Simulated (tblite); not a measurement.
# GeHCl3 (SMILES [Cl][GeH]([Cl])[Cl]) at GFN2-xTB

Aim: the electronic atomisation energy of GeHCl3 at GFN2-xTB, from 4 runs. 

Program for the calculation: tblite 0.8.0.

12 further runs of the same task are left out: 12 set aside as unsound or not needed.

## Step 1: The molecule

GeHCl3: 5 atoms, total charge 0, spin state singlet. SMILES: `[Cl][GeH]([Cl])[Cl]`. Geometry: relaxed at PBE0-D4/def2-TZVP.

Bond lengths: Cl1–Ge2 2.126 Å, Ge2–Cl3 2.126 Å, Ge2–Cl4 2.126 Å, Ge2–H5 1.525 Å. Angles: Cl1–Ge2–Cl3 108.5°, Cl1–Ge2–Cl4 108.5°, Cl3–Ge2–Cl4 108.5°, Cl1–Ge2–H5 110.4°, Cl3–Ge2–H5 110.5°, Cl4–Ge2–H5 110.5°.

## Step 2: Energy and gradient at GFN2-xTB

The input, job.py:

```python
"""GFN2-xTB energy and gradient"""
import json
import numpy as np
from tblite.interface import Calculator
from tblite.interface import symbols_to_numbers

geometry = """
Cl    -1.177700    -0.012800     1.700700
Ge     0.102400     0.090600     0.006200
Cl     1.117900    -1.767600    -0.185300
Cl    -1.095100     0.385600    -1.725800
H      1.102600     1.230700     0.163000
"""
lines = [l.split() for l in geometry.strip().splitlines()]
symbols = [l[0] for l in lines]
numbers = np.array(symbols_to_numbers(symbols))
positions = np.array([l[1:4] for l in lines], float) / 0.52917721

xtb = Calculator("GFN2-xTB", numbers, positions, charge=0, uhf=0)
xtb.set("verbosity", 0)
xtb.set("accuracy", 0.1)
xtb.add("spin-polarization", 1.0)
wfn = xtb.singlepoint()

print(f"E(total): {wfn.get('energy'):.8f} Eh")
eps = np.atleast_2d(wfn.get("orbital-energies")) * 27.211386
occ = np.atleast_2d(wfn.get("orbital-occupations"))
filled = occ.sum(axis=0) if eps.shape[0] == 1 else occ[0]
homo = np.nonzero(filled > 0.5)[0].max()
print(f"HOMO {eps[0, homo]:.4f} eV")
if homo + 1 < eps.shape[1]:
    print(f"LUMO {eps[0, homo + 1]:.4f} eV, gap {eps[0, homo + 1] - eps[0, homo]:.4f} eV")
mu = wfn.get("dipole") * 2.541746
print(f"Dipole moment: {np.linalg.norm(mu):.4f} D, components " + " ".join(f"{c:.4f}" for c in mu))
q = wfn.get("charges")
g = wfn.get("gradient")
print("atom     charge      dE/dx        dE/dy        dE/dz   (Eh/bohr)")
for i, s in enumerate(symbols):
    print(f"{s:<2}{i + 1:<3} {q[i]:9.4f} {g[i, 0]:12.7f} {g[i, 1]:12.7f} {g[i, 2]:12.7f}")
print(f"gradient norm {np.linalg.norm(g):.6f} Eh/bohr")
out = {k: np.asarray(wfn.get(k)).tolist() for k in ("energy", "gradient", "charges", "dipole", "orbital-energies", "orbital-occupations")}
out.update(symbols=symbols, positions=(positions * 0.529177210903).tolist())
json.dump(out, open("results.json", "w"))
```

Started as:

```bash
$ python job.py
```

The log of the run:

```text
E(total): -16.23389686 Eh
HOMO -12.1847 eV
LUMO -6.0119 eV, gap 6.1729 eV
Dipole moment: 1.4422 D, components 0.9461 1.0784 0.1479
atom     charge      dE/dx        dE/dy        dE/dz   (Eh/bohr)
Cl1     -0.1162   -0.0024084   -0.0005131    0.0027449
Ge2      0.2935    0.0030008    0.0034228    0.0004723
Cl3     -0.1162    0.0013752   -0.0034114   -0.0003616
Cl4     -0.1162   -0.0022805    0.0001441   -0.0029083
H 5      0.0551    0.0003130    0.0003576    0.0000527
gradient norm 0.007881 Eh/bohr
```

Wall time 0.44 s (1 thread of Intel Xeon at 2.50GHz (Skylake/Cascade Lake), shared host).

## Step 3: The Cl atom: a single-point energy at GFN2-xTB

The input, xtb_job.py:

```python
import json
import numpy as np
from ase import Atoms
from tblite.ase import TBLite
from ase.units import Debye

molecule = Atoms(
    symbols=["Cl"],
    positions=[
        [0.000000, 0.000000, 0.000000],
    ],
)
start = molecule.get_positions()

molecule.calc = TBLite(
    method="GFN2-xTB",
    multiplicity=2,
    accuracy=0.1,
    spin_polarization=1.0,
    verbosity=0,
)
print(f"Potential energy: {molecule.get_potential_energy():.6f} eV")
print(f"Dipole: {np.linalg.norm(molecule.get_dipole_moment()) / Debye:.4f} D")
print("Charges:", np.round(molecule.get_charges(), 4))
json.dump(dict(energy=molecule.get_potential_energy(), forces=molecule.get_forces().tolist(), dipole=molecule.get_dipole_moment().tolist(), charges=molecule.get_charges().tolist(),
               symbols=molecule.get_chemical_symbols(), start=start.tolist(), final=molecule.positions.tolist()), open("results.json", "w"))
```

Run the same way, it converges to -4.49055 Eh (log not shown).

## Step 4: The Ge atom: the energy at GFN2-xTB

The input, run.py:

```python
import json
import numpy as np
from ase import Atoms
from ase.units import Bohr
from tblite.ase import TBLite
from ase.units import Hartree
from ase.units import Debye

system = Atoms(["Ge"], positions=Bohr * np.array([
    [0.000000, 0.000000, 0.000000],
]))
start = system.get_positions()

system.calc = TBLite(
    method="GFN2-xTB",
    multiplicity=3,
    accuracy=0.1,
    spin_polarization=1.0,
)
print(f"Energy: {system.get_potential_energy() / Hartree:.6f} Eh")
print(f"Dipole: {np.linalg.norm(system.get_dipole_moment()) / Debye:.4f} D")
for a, q in zip(system, system.get_charges()):
    print(f"{a.symbol}{a.index + 1} {q:+.4f}")
json.dump(dict(energy=system.get_potential_energy(), forces=system.get_forces().tolist(), dipole=system.get_dipole_moment().tolist(), charges=system.get_charges().tolist(),
               symbols=system.get_chemical_symbols(), start=start.tolist(), final=system.positions.tolist()), open("results.json", "w"))
```

Run the same way, it converges to -1.83519 Eh (log not shown).

## Step 5: The H atom: a single-point energy at GFN2-xTB

The input, run.py:

```python
"""GFN2-xTB single point"""
import json
import numpy as np
from tblite.interface import Calculator

symbols = ["H"]
numbers = np.array([1])
positions = np.array([  # bohr
    [0.000000, 0.000000, 0.000000],
])

tb = Calculator("GFN2-xTB", numbers, positions, charge=0, uhf=1)
tb.set("accuracy", 0.1)
tb.add("spin-polarization", 1.0)
wfn = tb.singlepoint()

print(f"Energy: {wfn.get('energy') * 27.211386:.8f} eV")
eps = np.atleast_2d(wfn.get("orbital-energies")) * 27.211386
occ = np.atleast_2d(wfn.get("orbital-occupations"))
filled = occ.sum(axis=0) if eps.shape[0] == 1 else occ[0]
homo = np.nonzero(filled > 0.5)[0].max()
print(f"HOMO {eps[0, homo]:.4f} eV")
if homo + 1 < eps.shape[1]:
    print(f"LUMO {eps[0, homo + 1]:.4f} eV, gap {eps[0, homo + 1] - eps[0, homo]:.4f} eV")
mu = wfn.get("dipole") * 2.541746
print(f"dipole: {np.linalg.norm(mu):.4f} D, components " + " ".join(f"{c:.4f}" for c in mu))
q = wfn.get("charges")
print("Charges:", " ".join(f"{s}{i + 1}={c:+.4f}" for i, (s, c) in enumerate(zip(symbols, q))))
out = {k: np.asarray(wfn.get(k)).tolist() for k in ("energy", "gradient", "charges", "dipole", "orbital-energies", "orbital-occupations")}
out.update(symbols=symbols, positions=(positions * 0.529177210903).tolist())
json.dump(out, open("results.json", "w"))
```

Run the same way, it converges to -0.42930 Eh (log not shown).

## Step 6: Results

Level: GFN2-xTB.

| quantity | value |
| --- | --- |
| molecule: total energy | -16.23390 Eh |
| molecule: dipole moment | 1.44 D |
| molecule: HOMO energy | -12.18 eV |
| molecule: LUMO energy | -6.01 eV |
| molecule: HOMO–LUMO gap | 6.17 eV |
| molecule: largest force on an atom | 0.235 eV/Å |
| Cl atom: total energy | -4.49055 Eh |
| Cl atom: dipole moment | 0.00 D |
| Cl atom: largest force on an atom | 0.000 eV/Å |
| Ge atom: total energy | -1.83519 Eh |
| Ge atom: dipole moment | 0.00 D |
| Ge atom: largest force on an atom | 0.000 eV/Å |
| H atom: total energy | -0.42930 Eh |
| H atom: dipole moment | 0.00 D |
| H atom: HOMO energy (as the program lists it) | -12.66 eV |
| H atom: largest force on an atom | 0.000 eV/Å |
| electronic atomisation energy | 13.545 eV |

**Reading.** Taking the molecule apart into free atoms costs 13.54 eV (312 kcal/mol), before zero-point energy and without spin-orbit coupling. Tight-binding and semi-empirical models aren't fitted to free atoms, so this value can be far from the true one. Mulliken charges (molecule) run from -0.12 on Cl1 to +0.29 on Ge2.
